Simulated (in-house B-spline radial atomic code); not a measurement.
# Nb⁴⁰⁺: excited configurations

Wanted: excitation energies of Nb⁴⁰⁺ as differences of total energies (ΔSCF).

Method: Dirac-Hartree-Fock, average of configuration, Fermi nucleus, basis-set limit. Code: in-house B-spline radial atomic code version 1.

**1. The system**

- element: niobium (Z = 41)
- charge: +40
- electrons: 1
- configuration: 1s1
- Hamiltonian: Dirac-Coulomb
- nucleus: Fermi, rms radius 4.324 fm

Settings, as recorded:

```ini
Z = 41
electrons = 1.0
configuration = 1s1
hamiltonian = dirac
method = hf
spin_polarised = False
nucleus = fermi
rms_radius = 4.324
mass_number = 93
atomic_mass = 92.90637317
speed_of_light = 137.035999084
```

This reference run was done before. Its total energy is -860.179592 hartree, and its levels are (the highest eight at most):

```tsv
orbital	occupation	energy (eV)	<r> (bohr)
1s1/2	1	-23406.7	0.03547
```

**2. Run with 5f1**

The settings differ from step 1 so:

```diff
@@ -2,3 +2,3 @@
 electrons = 1.0
-configuration = 1s1
+configuration = 5f1
 hamiltonian = dirac
```

Results of the run (chosen fields of its result record, rounded):

```text
{
  "status": "converged",
  "scf [iteration, energy, orbital gradient]": [
    [1, -33.7020419707, 7.21e-10],
    [2, -33.7020419707, 7.6e-10]
  ],
  "energy [hartree]": {"total": -33.7020419707, "kinetic": 33.8668399338, "nuclear": -67.5688819045, "coulomb": -1.11022302463e-16},
  "qed [hartree]": {"self_energy": 7.685565e-06, "uehling": -1.177985e-11, "wichmann_kroll": 5.340432e-11},
  "recoil [hartree]": 0.0001989989,
  "total_with_corrections [hartree]": -33.7018352862,
  "orbitals [hartree, bohr; first row names the columns]": [
    ["name", "occ", "eps", "<r>"],
    ["5f5/2", 0.42857, -33.730941, 0.76466],
    ["5f7/2", 0.57143, -33.680368, 0.76618]
  ],
  "sum_r [bohr^k]": {"-1": 1.648022, "1": 0.7655317, "2": 0.6647824},
  "energy_minus_base [hartree]": 826.47755,
  "energy_minus_base_with_corrections [hartree]": 825.821367
}
```

Wall time 0.09 s (1 thread, shared host).

energy_minus_base is the energy less that of the reference run.

Radial density 4πr²n(r) and radial functions P(r) = rR(r):

```tsv
r (bohr)	4πr²n	5f7/2
0.00254	1.179e-12	0.0000
0.00366	1.036e-11	0.0000
0.00528	9.350e-11	0.0000
0.00762	8.750e-10	0.0000
0.0110	8.670e-09	0.0001
0.0159	9.386e-08	0.0002
0.0229	1.081e-06	0.0008
0.0330	1.319e-05	0.0032
0.0476	0.0001609	0.0119
0.0687	0.001810	0.0411
0.0991	0.01701	0.1281
0.143	0.1193	0.3422
0.206	0.5153	0.7146
0.297	0.9713	0.9845
0.429	0.1899	0.4377
0.619	0.8518	-0.9195
0.893	1.648	-1.2844
1.29	0.1787	-0.4239
1.86	0.0008356	-0.0291
2.68	5.577e-08	-0.0002
```

Clear maxima of the radial density (full grid of the record): 0.30, 0.74 bohr.

X-ray form factor of the spherical density:

```tsv
sinθ/λ (1/Å)	f (electrons)
0	1.000
0.1	0.952
0.2	0.819
0.3	0.632
0.4	0.430
0.6	0.114
0.8	0.001
1	0.023
1.4	0.063
1.8	0.000
2.5	-0.021
4	0.001
6	0.000
```

**3. 5g1**

The settings differ from step 2 so:

```diff
@@ -2,3 +2,3 @@
 electrons = 1.0
-configuration = 5f1
+configuration = 5g1
 hamiltonian = dirac
```

Results of the run:

```text
{
  "status": "converged",
  "scf [iteration, energy, orbital gradient]": [
    [1, -33.6635795691, 4.22e-10],
    [2, -33.6635795691, 4.63e-10]
  ],
  "energy [hartree]": {"total": -33.6635795691, "kinetic": 33.7509570485, "nuclear": -67.4145366176, "exact_exchange": 1.38777878078e-17},
  "qed [hartree]": {"self_energy": 1.426423e-07, "uehling": -3.593396e-15, "wichmann_kroll": 5.740087e-12},
  "recoil [hartree]": 0.0001987718,
  "total_with_corrections [hartree]": -33.6633806547,
  "orbitals [hartree, bohr; first row names the columns]": [
    ["name", "occ", "eps", "<r>"],
    ["5g7/2", 0.44444, -33.680368, 0.66862],
    ["5g9/2", 0.55556, -33.650149, 0.66964]
  ],
  "sum_r [bohr^k]": {"-1": 1.644257, "1": 0.6691874, "2": 0.4886306},
  "energy_minus_base [hartree]": 826.516012,
  "energy_minus_base_with_corrections [hartree]": 825.859822
}
```

It took 0.09 s on 1 thread, shared host.

**4. Run with 4s1**

The settings differ from step 3 so:

```diff
@@ -2,3 +2,3 @@
 electrons = 1.0
-configuration = 5g1
+configuration = 4s1
 hamiltonian = dirac
```

Results of the run:

```text
{
  "status": "converged",
  "scf [iteration, energy, orbital gradient]": [
    [1, -53.5252907821, 1.65e-08],
    [2, -53.5252907821, 1.68e-08]
  ],
  "energy [hartree]": {"total": -53.5252907821, "kinetic": 55.5957640362, "nuclear": -109.121054818, "coulomb": 1.11022302463e-16},
  "qed [hartree]": {"self_energy": 0.01364035, "uehling": -0.001408497, "wichmann_kroll": 2.013088e-05},
  "recoil [hartree]": 0.0003160483,
  "total_with_corrections [hartree]": -53.5127227456,
  "orbitals [hartree, bohr; first row names the columns]": [
    ["name", "occ", "eps", "<r>"],
    ["4s1/2", 1.0, -53.525291, 0.57371]
  ],
  "sum_r [bohr^k]": {"-1": 2.661498, "1": 0.5737096, "2": 0.3707792},
  "energy_minus_base [hartree]": 806.654301,
  "energy_minus_base_with_corrections [hartree]": 806.01048
}
```

Run time: 0.05 s. Hardware: 1 thread, shared host.

**5. Configuration 3d1**

The settings differ from step 4 so:

```diff
@@ -2,3 +2,3 @@
 electrons = 1.0
-configuration = 4s1
+configuration = 3d1
 hamiltonian = dirac
```

Results of the run:

```text
{
  "status": "converged",
  "scf [iteration, energy, orbital gradient]": [
    [1, -93.8109720699, 1.1e-09],
    [2, -93.8109720699, 1.11e-09]
  ],
  "energy [hartree]": {"total": -93.8109720699, "kinetic": 94.6634379067, "nuclear": -188.474409977, "exact_exchange": 5.55111512313e-17},
  "qed [hartree]": {"self_energy": 0.0003341441, "uehling": -4.198631e-08, "wichmann_kroll": 3.767467e-09},
  "recoil [hartree]": 0.0005539213,
  "total_with_corrections [hartree]": -93.8100840428,
  "orbitals [hartree, bohr; first row names the columns]": [
    ["name", "occ", "eps", "<r>"],
    ["3d3/2", 0.4, -94.094031, 0.25305],
    ["3d5/2", 0.6, -93.622266, 0.255]
  ],
  "sum_r [bohr^k]": {"-1": 4.596937, "1": 0.2542234, "2": 0.07394177},
  "energy_minus_base [hartree]": 766.36862,
  "energy_minus_base_with_corrections [hartree]": 765.713119
}
```

Run time: 0.07 s. Hardware: 1 thread, shared host.

**6. Configuration 4d1**

The settings differ from step 5 so:

```diff
@@ -2,3 +2,3 @@
 electrons = 1.0
-configuration = 3d1
+configuration = 4d1
 hamiltonian = dirac
```

Results of the run:

```text
{
  "status": "converged",
  "scf [iteration, energy, orbital gradient]": [
    [1, -52.7833615478, 7.29e-10],
    [2, -52.7833615478, 7.34e-10]
  ],
  "energy [hartree]": {"total": -52.7833615478, "kinetic": 53.2922398134, "nuclear": -106.075601361, "coulomb": -3.33066907388e-16},
  "qed [hartree]": {"self_energy": 0.0001674326, "uehling": -2.534417e-08, "wichmann_kroll": 2.061815e-09},
  "recoil [hartree]": 0.0003116674,
  "total_with_corrections [hartree]": -52.782882471,
  "orbitals [hartree, bohr; first row names the columns]": [
    ["name", "occ", "eps", "<r>"],
    ["4d3/2", 0.4, -52.903001, 0.5074],
    ["4d5/2", 0.6, -52.703602, 0.50977]
  ],
  "sum_r [bohr^k]": {"-1": 2.58721, "1": 0.5088211, "2": 0.2961666},
  "energy_minus_base [hartree]": 807.39623,
  "energy_minus_base_with_corrections [hartree]": 806.74032
}
```

Run time: 0.07 s. Hardware: 1 thread, shared host.

**7. The excitation energies**

| net move | configuration | energy above the reference (eV) | with Breit, QED, recoil (eV) | largest <r> (bohr) |
| --- | --- | --- | --- | --- |
| 1s → 3d | 3d1 | 20854.0 | 20836.1 | 0.255 |
| 1s → 4s | 4s1 | 21950.2 | 21932.7 | 0.574 |
| 1s → 4d | 4d1 | 21970.4 | 21952.5 | 0.510 |
| 1s → 5f | 5f1 | 22489.6 | 22471.7 | 0.766 |
| 1s → 5g | 5g1 | 22490.6 | 22472.8 | 0.670 |

Quantum defects of the promoted electron, δ = n − ζ/√(−2ε) with ζ = 41 and ε its orbital energy in hartree:

| promotion | δ |
| --- | --- |
| 1s → 3d | 0.007 |
| 1s → 4s | 0.037 |
| 1s → 4d | 0.010 |
| 1s → 5f | 0.006 |
| 1s → 5g | 0.003 |

At the bottom stands 1s → 3d (20854.0 eV), at the top 1s → 5g (22490.6 eV). 
